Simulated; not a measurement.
**C2H7Al2Cl: ladder of methods at one geometry from a Python script**

How do the methods compare on C2H7Al2Cl, in result and in cost? Wanted for C2H7Al2Cl: a ladder of methods at one geometry. SMILES: [CH3][Al]([AlH2])[CH2]Cl.

All numbers are computed with an electronic-structure code through its Python package. The levels of theory stand in the script.

## Step 1: Starting point

Bond lengths: C1–Al2 1.946 Å, Al2–Al3 2.467 Å, Al2–C4 1.992 Å, C4–Cl5 1.780 Å, C1–H6 1.186 Å, C1–H7 1.105 Å, C1–H8 1.069 Å, Al3–H9 1.634 Å, Al3–H10 1.608 Å, C4–H11 1.057 Å, C4–H12 1.158 Å. Angles (14 of 18 angles, heavy atoms first): C1–Al2–Al3 120.3°, C1–Al2–C4 121.7°, Al3–Al2–C4 118.1°, Al2–C4–Cl5 110.1°, Al2–C1–H6 108.8°, Al2–C1–H7 111.6°, Al2–C1–H8 111.1°, Al2–Al3–H9 120.9°, Al2–Al3–H10 120.3°, Al2–C4–H11 111.1°, Al2–C4–H12 105.6°, Cl5–C4–H11 114.5°, Cl5–C4–H12 107.8°, H6–C1–H7 106.3°.

No structure file is read: the coordinates are typed or built in the script.

## Step 2: The code

methods_c2h7al2cl.py

```python
"""C2H7Al2Cl at several levels of theory."""

from pathlib import Path
import logging
import sys

import dft as az
import numpy as np

logging.basicConfig(stream=sys.stdout, format="[%(levelname)s] %(message)s")
log = logging.getLogger("calc")
log.setLevel(logging.INFO)

GEOMETRY = """
C    -1.65410    0.23270    1.07400
Al   -0.01620   -0.02120    0.05390
Al    1.71430    1.73610    0.02350
C     0.33870   -1.70340   -0.95210
Cl    0.50240   -1.35460   -2.68960
H    -2.21690    1.19160    0.66170
H    -1.44270    0.43270    2.13990
H    -2.32180   -0.59120    0.94100
H     1.52680    3.11480    0.88050
H     3.10040    1.49780   -0.75640
H     1.15190   -2.23300   -0.53300
H    -0.60580   -2.35740   -0.80930
"""


def main() -> None:
    geometry = az.Crystal.molecule()
    for line in GEOMETRY.strip().splitlines():
        symbol, *xyz = line.split()
        geometry = geometry.atom(symbol, [float(v) for v in xyz])

    job = geometry.calculation().basis(gaussian="cc-pVDZ")

    log.info("functional    E (Ha)        dipole (D)   HOMO (eV)  LUMO (eV)")
    for name in ["b3lyp", "r2scan", "r2scan0", "pbe", "revpbe"]:
        data = job.functional(name).forces().orbitals().run(threads=1, pin="off", runs_dir="runs").report
        lines = Path(data["orbitals_path"]).read_text().splitlines()
        field_of = lambda key: [line.split("=")[1].strip() for line in lines if line.startswith(key)]
        orbitals = [(27.211386 * float(e), s, float(n)) for e, s, n in zip(field_of("Ene="), field_of("Spin="), field_of("Occup="))]
        homo = max(e for e, _, n in orbitals if n > 0.5)
        lumo = min(e for e, _, n in orbitals if n < 0.5)
        dipole = 4.803205 * np.linalg.norm(data["charge_distribution"]["dipole_moment_e_ang"])
        log.info(f"{name:10s} {data['free_energy_ev'] / 27.211386246:14.6f} {dipole:9.3f} {homo:11.3f} {lumo:10.3f}")


if __name__ == "__main__":
    main()
```

## Step 3: Launch

The run is started by

```bash
$ python methods_c2h7al2cl.py
```

Log:

```text
[INFO] functional    E (Ha)        dipole (D)   HOMO (eV)  LUMO (eV)
[INFO] b3lyp        -1025.504877     2.296      -6.381     -2.804
[INFO] r2scan       -1025.305159     2.363      -5.751     -3.246
[INFO] r2scan0      -1025.291136     2.396      -6.737     -2.606
[INFO] pbe          -1024.857396     2.276      -5.496     -3.379
[INFO] revpbe       -1025.228851     2.273      -5.468     -3.295
```

It took 41 s on 1 thread of Arm Neoverse V2, shared host; peak memory 0.36 GiB.

## Step 4: The engine's runs

The 5 runs, in the order started:

```tsv
run	functional	energy (eV)	SCF cycles	CPU time (s)
1	b3lyp	-27905.4093	17	6.8
2	r2scan	-27899.9747	19	11
3	r2scan0	-27899.5931	17	12
4	pbe	-27887.7905	18	4.9
5	revpbe	-27897.8982	19	5.2
```

Totals hang on method, basis and potentials, so only like runs compare.

The fields below are those of run 1.

## Step 5: Pictures from the orbitals

The fields below are evaluated on a grid from the run's orbitals.

Frontier orbitals at B3LYP/cc-pVDZ, with the share of their density that lies nearest to each atom:

```tsv
orbital	energy (eV)	lies on
HOMO	-6.38	Al2, Al3 about 26 % each; C4 11 %; H9, H10 about 9 % each
LUMO	-2.80	Al3 41 %; Al2 31 %; H9, H10 about 7 % each
```

ELF in a plane through or near 8 of the atoms.

Values, 10 rows by 14 columns:
```
0.00 0.00 0.00 0.00 0.00 0.00 0.00 0.00 0.00 0.00 0.00 0.00 0.00 0.00
0.00 0.00 0.00 0.00 0.00 0.01 0.01 0.00 0.00 0.00 0.00 0.00 0.00 0.00
0.00 0.00 0.00 0.01 0.11 0.15 0.34 0.06 0.00 0.00 0.13 0.15 0.00 0.00
0.00 0.00 0.00 0.51 0.99 0.95 0.41 0.24 0.02 0.25 1.00 1.00 0.86 0.00
0.00 0.00 0.00 0.07 0.79 0.63 0.90 0.20 0.82 0.36 0.95 1.00 0.88 0.02
0.00 0.00 0.00 0.06 0.29 0.21 0.10 0.59 0.97 0.56 0.49 0.37 0.06 0.00
0.00 0.00 0.00 0.86 1.00 0.85 0.81 0.37 0.39 0.55 1.00 1.00 0.68 0.01
0.00 0.00 0.00 0.05 0.20 0.34 0.47 0.08 0.00 0.31 1.00 0.99 0.32 0.00
0.00 0.00 0.00 0.00 0.00 0.13 0.32 0.19 0.00 0.00 0.01 0.01 0.00 0.00
0.00 0.00 0.00 0.00 0.00 0.01 0.03 0.00 0.00 0.00 0.00 0.00 0.00 0.00
```
The map spans 11.9 Å across and 10.5 Å up, centred on the molecule. Atoms in the plane (x, y in Å): C1 (-0.9, 1.8), Al2 (0.0, 0.0), Al3 (2.4, -0.1), C4 (-1.1, -1.7), H8 (-2.0, 1.7), H9 (3.4, 1.2), H10 (3.2, -1.5), H12 (-2.2, -1.3).

log10 of the density (e/Å³) in the same plane.

Ten even steps from '0' (-4.0) to '9' (1.6):
```
0000000000000000000000000000
0000000000000000000000000000
0000000001222210000000000000
0000000122333322100000000000
0000001234455543211222211000
0000012345666653223344332100
0000013467789754334455543210
0000013456777755445567654210
0000012355666665555667654310
0000001234556886667876543210
0000012344556886668985543210
0000023456667655556666543210
0000124567777655555677643210
0000023466797654344566543210
0000012345666643333444432100
0000001234555543222233221000
0000000123444433211111100000
0000000012333332100000000000
0000000001122210000000000000
0000000000000000000000000000
```
The map spans 11.9 Å across and 10.5 Å up, centred on the molecule. Atoms in the plane (x, y in Å): C1 (-0.9, 1.8), Al2 (0.0, 0.0), Al3 (2.4, -0.1), C4 (-1.1, -1.7), H8 (-2.0, 1.7), H9 (3.4, 1.2), H10 (3.2, -1.5), H12 (-2.2, -1.3).

On the surface of density 0.002 e/bohr³ the electrostatic potential runs from -0.71 V near Cl5 to 2.96 V near Al3.

## Step 6: Summary of results

```
                                       quantity    value
                                  runs compared        5
HOMO-LUMO gap of the mean field (B3LYP/cc-pVDZ)  3.58 eV
```

**Reading.** All 5 runs converged, in 17 to 19 cycles. Reading the output:
- The geometry is a force-field or estimated start, not a minimum of this method, and the basis set is short of its limit. A lower total doesn't mark the better method: functionals have no common bound, and MP2 and coupled cluster aren't variational.
- b3lyp holds the VWN-RPA fit, as in Gaussian; the form of ORCA and Turbomole is b3lyp5.
- Levels such as HOMO and LUMO are orbital energies: with these approximate functionals they aren't the ionisation energy and electron affinity, and their gap isn't the fundamental gap.
- For Al to Cl the sets with a tight d function, cc-pV(X+d)Z, are usual.
